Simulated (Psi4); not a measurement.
# GaSiH7O (SMILES [SiH3][OH+][GaH3-]): B3LYP/6-31G(d) (Cartesian functions)

What is the vertical ionisation energy of GaSiH7O at B3LYP/6-31G* (Cartesian functions)? 

Program for the calculation: Psi4 1.11.

5 further runs of the same task are left out: 3 that didn't finish, 2 set aside as unsound or not needed. Runs told in other sessions of the task aren't counted.

**1. The molecule**

GaSiH7O: 10 atoms, total charge 0, spin state singlet. SMILES: `[SiH3][OH+][GaH3-]`. Geometry: relaxed at PBE0-D4/def2-TZVP.

Bond lengths: Si1–O2 1.685 Å, O2–Ga3 2.176 Å, Si1–H4 1.485 Å, Si1–H5 1.480 Å, Si1–H6 1.475 Å, O2–H7 0.960 Å, Ga3–H8 1.571 Å, Ga3–H9 1.583 Å, Ga3–H10 1.578 Å. Some angles: Si1–O2–Ga3 118.1°, Si1–O2–H7 117.7°, Ga3–O2–H7 112.1°, O2–Si1–H4 106.7°, O2–Si1–H5 110.5°, O2–Si1–H6 105.9°, O2–Ga3–H8 100.1°, O2–Ga3–H9 92.2°, O2–Ga3–H10 95.6°, H4–Si1–H5 110.0°.

**2. A single-point energy at B3LYP/6-31G(d) (Cartesian functions)**

The input, job.in:

```
memory 2200 MB

molecule m {
  Si    -0.484700     0.680100    -1.289300
  O     -0.772200    -0.233700     0.097500
  Ga     0.882100    -0.551000     1.475200
  H     -1.767100     0.740000    -2.035000
  H      0.556000     0.040700    -2.124900
  H     -0.069600     2.013200    -0.814500
  H     -1.323900    -1.014800     0.010100
  H      0.306600     0.146600     2.760300
  H      1.885600     0.253500     0.552600
  H      0.870300    -2.125600     1.370900
  symmetry c1
}

set {
  basis 6-31G*
  puream false
  e_convergence 1e-09
  d_convergence 1e-08
  scf_type pk
  dft_radial_points 99
  dft_spherical_points 590
}

result, w = energy("b3lyp", return_wfn=True)
oeprop(w, "WIBERG_LOWDIN_INDICES", "MULLIKEN_CHARGES", "DIPOLE", title="B3LYP")
print_variables()
```

Started as:

```
$ psi4 -n 1 job.in job.out
```

job.out:

```text
[...]
  Running in c1 symmetry.
[...]
  Nuclear repulsion =  256.165787413938233
[...]
  Multiplicity = 1
[...]
  Nalpha       = 30
  Nbeta        = 30
[...]
    Number of basis functions: 83
[...]
   @RKS iter   1: -2291.26622660604289   -1.45088e+00   3.88682e-02 DIIS/ADIIS
[...]
   @RKS iter  12: -2293.56117145582130    9.09495e-13   4.06012e-09 DIIS
[...]
    Orbital Energies [Eh]
    ---------------------
    Doubly Occupied:
       1A   -372.535078     2A    -66.181639     3A    -45.919804
       4A    -40.676759     5A    -40.673807     6A    -40.673687
       7A    -19.212955     8A     -5.484859     9A     -5.330206
      10A     -3.771565    11A     -3.763706    12A     -3.763355
      13A     -3.690880    14A     -3.687664    15A     -3.687241
      16A     -1.062166    17A     -0.804977    18A     -0.800189
      19A     -0.799807    20A     -0.796807    21A     -0.796634
      22A     -0.612909    23A     -0.524828    24A     -0.470683
      25A     -0.421650    26A     -0.389894    27A     -0.366443
      28A     -0.346510    29A     -0.279352    30A     -0.274781
[...]
  @RKS Final Energy: -2293.56117145582130
   => Energetics <=
    Nuclear Repulsion Energy =            256.1657874139382329
    One-Electron Energy =               -3702.8828711756636949
    Two-Electron Energy =                1239.4718930897897735
    DFT Exchange-Correlation Energy =     -86.3159807838854078
    Empirical Dispersion Energy =           0.0000000000000000
    VV10 Nonlocal Energy =                  0.0000000000000000
    Total Energy =                      -2293.5611714558212952
[...]
 Multipole Moments:
 ------------------------------------------------------------------------------------
     Multipole            Electronic (a.u.)      Nuclear  (a.u.)        Total (a.u.)
 ------------------------------------------------------------------------------------
 L = 1.  Multiply by 2.5417464519 to convert [e a0] to [Debye]
 Dipole X            :          4.3929830           -5.3705368           -0.9775538
 Dipole Y            :         -3.6856051            3.6780657           -0.0075393
 Dipole Z            :          8.8346260           -9.9690827           -1.1344567
 Magnitude           :                                                    1.4975515
[...]
  Mulliken Charges: (a.u.)
   Center  Symbol    Alpha    Beta     Spin     Total
       1    SI     6.69213  6.69213  0.00000  0.61573
       2     O     4.35686  4.35686  0.00000 -0.71372
       3    GA    15.55224 15.55224  0.00000 -0.10449
       4     H     0.54009  0.54009  0.00000 -0.08019
       5     H     0.53226  0.53226  0.00000 -0.06452
       6     H     0.52486  0.52486  0.00000 -0.04973
       7     H     0.27097  0.27097  0.00000  0.45806
       8     H     0.50229  0.50229  0.00000 -0.00458
       9     H     0.51840  0.51840  0.00000 -0.03681
      10     H     0.50988  0.50988  0.00000 -0.01977
[...]
```

It took 12 s on 1 thread of Intel Xeon 6975P-C (Granite Rapids), shared host; peak memory 1.4 GiB.

**3. The doublet cation, same level**

The input, gah7osi.xyz:

```xyz
10
GaH7OSi
Si    -0.484700     0.680100    -1.289300
O     -0.772200    -0.233700     0.097500
Ga     0.882100    -0.551000     1.475200
H     -1.767100     0.740000    -2.035000
H      0.556000     0.040700    -2.124900
H     -0.069600     2.013200    -0.814500
H     -1.323900    -1.014800     0.010100
H      0.306600     0.146600     2.760300
H      1.885600     0.253500     0.552600
H      0.870300    -2.125600     1.370900
```

The input, job.py:

```python
import psi4

psi4.set_memory('2200 MB')
psi4.set_num_threads(1)
psi4.core.set_output_file('psi4.out', False)

with open('gah7osi.xyz') as f:
    atoms = ''.join(f.readlines()[2:])
molecule = psi4.geometry('1 2\n' + atoms + 'symmetry c1')

options = {'basis': '6-31G*', 'reference': 'uks', 'puream': False, 'e_convergence': 1e-09, 'd_convergence': 1e-08, 'scf_type': 'pk', 'dft_radial_points': 99, 'dft_spherical_points': 590, 'maxiter': 100}
psi4.set_options(options)

E, wfn = psi4.energy('b3lyp', return_wfn=True)
psi4.oeprop(wfn, 'WIBERG_LOWDIN_INDICES', 'LOWDIN_CHARGES', 'DIPOLE')
print('E =', round(E, 9))
```

Started as:

```
$ python job.py
```

psi4.out:

```text
[...]
  Running in c1 symmetry.
[...]
  Nuclear repulsion =  256.165787413938233
[...]
  Multiplicity = 2
[...]
  Nalpha       = 30
  Nbeta        = 29
[...]
    Number of basis functions: 83
[...]
   @UKS iter   1: -2290.84476623005048   -1.02942e+00   3.87582e-02 ADIIS/DIIS
[...]
   @UKS iter  21: -2293.19247688069572   -4.54747e-13   6.52545e-09 DIIS
[...]
   @S^2 Observed:                7.591242900E-01
[...]
    Orbital Energies [Eh]
    ---------------------
    Alpha Occupied:
       1A   -372.806685     2A    -66.337073     3A    -46.190994
       4A    -40.946964     5A    -40.946509     6A    -40.944659
       7A    -19.420809     8A     -5.756007     9A     -5.487381
      10A     -4.039791    11A     -4.039285    12A     -4.033039
      13A     -3.848750    14A     -3.844116    15A     -3.843889
      16A     -1.264742    17A     -1.077103    18A     -1.071946
      19A     -1.070742    20A     -1.068284    21A     -1.066043
      22A     -0.800097    23A     -0.735459    24A     -0.677425
      25A     -0.624215    26A     -0.613905    27A     -0.566293
      28A     -0.534678    29A     -0.521017    30A     -0.509879
    Alpha Virtual:
[...]
  @UKS Final Energy: -2293.19247688069572
   => Energetics <=
    Nuclear Repulsion Energy =            256.1657874139382329
    One-Electron Energy =               -3689.2456557726864048
    Two-Electron Energy =                1225.9509685683417501
    DFT Exchange-Correlation Energy =     -86.0635770902895700
    Empirical Dispersion Energy =           0.0000000000000000
    VV10 Nonlocal Energy =                  0.0000000000000000
    Total Energy =                      -2293.1924768806961765
  UHF NO Occupations:
  HONO-2 :   28  A 1.9991197
  HONO-1 :   29  A 1.9965447
[...]
 Multipole Moments:
 ------------------------------------------------------------------------------------
     Multipole            Electronic (a.u.)      Nuclear  (a.u.)        Total (a.u.)
 ------------------------------------------------------------------------------------
 L = 1.  Multiply by 2.5417464519 to convert [e a0] to [Debye]
 Dipole X            :          4.9202368           -5.3705368           -0.4503000
 Dipole Y            :         -3.9269290            3.6780657           -0.2488633
 Dipole Z            :         10.0905759           -9.9690827            0.1214932
 Magnitude           :                                                    0.5286432
[...]
```

The script printed:

```text
E = -2293.192476881
```

It took 28 s on 1 thread of Intel Xeon 6975P-C (Granite Rapids), shared host; peak memory 1.4 GiB.

**4. What came out**

At B3LYP/6-31G* (Cartesian functions):

```
                                          quantity           value
                     singlet GaSiH7O: total energy  -2293.56117 Eh
                    singlet GaSiH7O: dipole moment          3.81 D
                      singlet GaSiH7O: HOMO energy        -7.48 eV
                      singlet GaSiH7O: LUMO energy        -0.92 eV
                    singlet GaSiH7O: HOMO–LUMO gap         6.55 eV
                      doublet cation: total energy  -2293.19248 Eh
doublet cation: HOMO energy (highest over α and β)       -13.61 eV
 doublet cation: LUMO energy (lowest over α and β)       -12.49 eV
                              doublet cation: ⟨S²⟩           0.759
vertical ionisation energy (to the doublet cation)       10.033 eV
```

What this shows: Removing an electron at fixed nuclei costs 10.03 eV (968 kJ/mol). −ε(HOMO) before ionisation, 7.48 eV, is 2.56 eV below this ionisation energy.
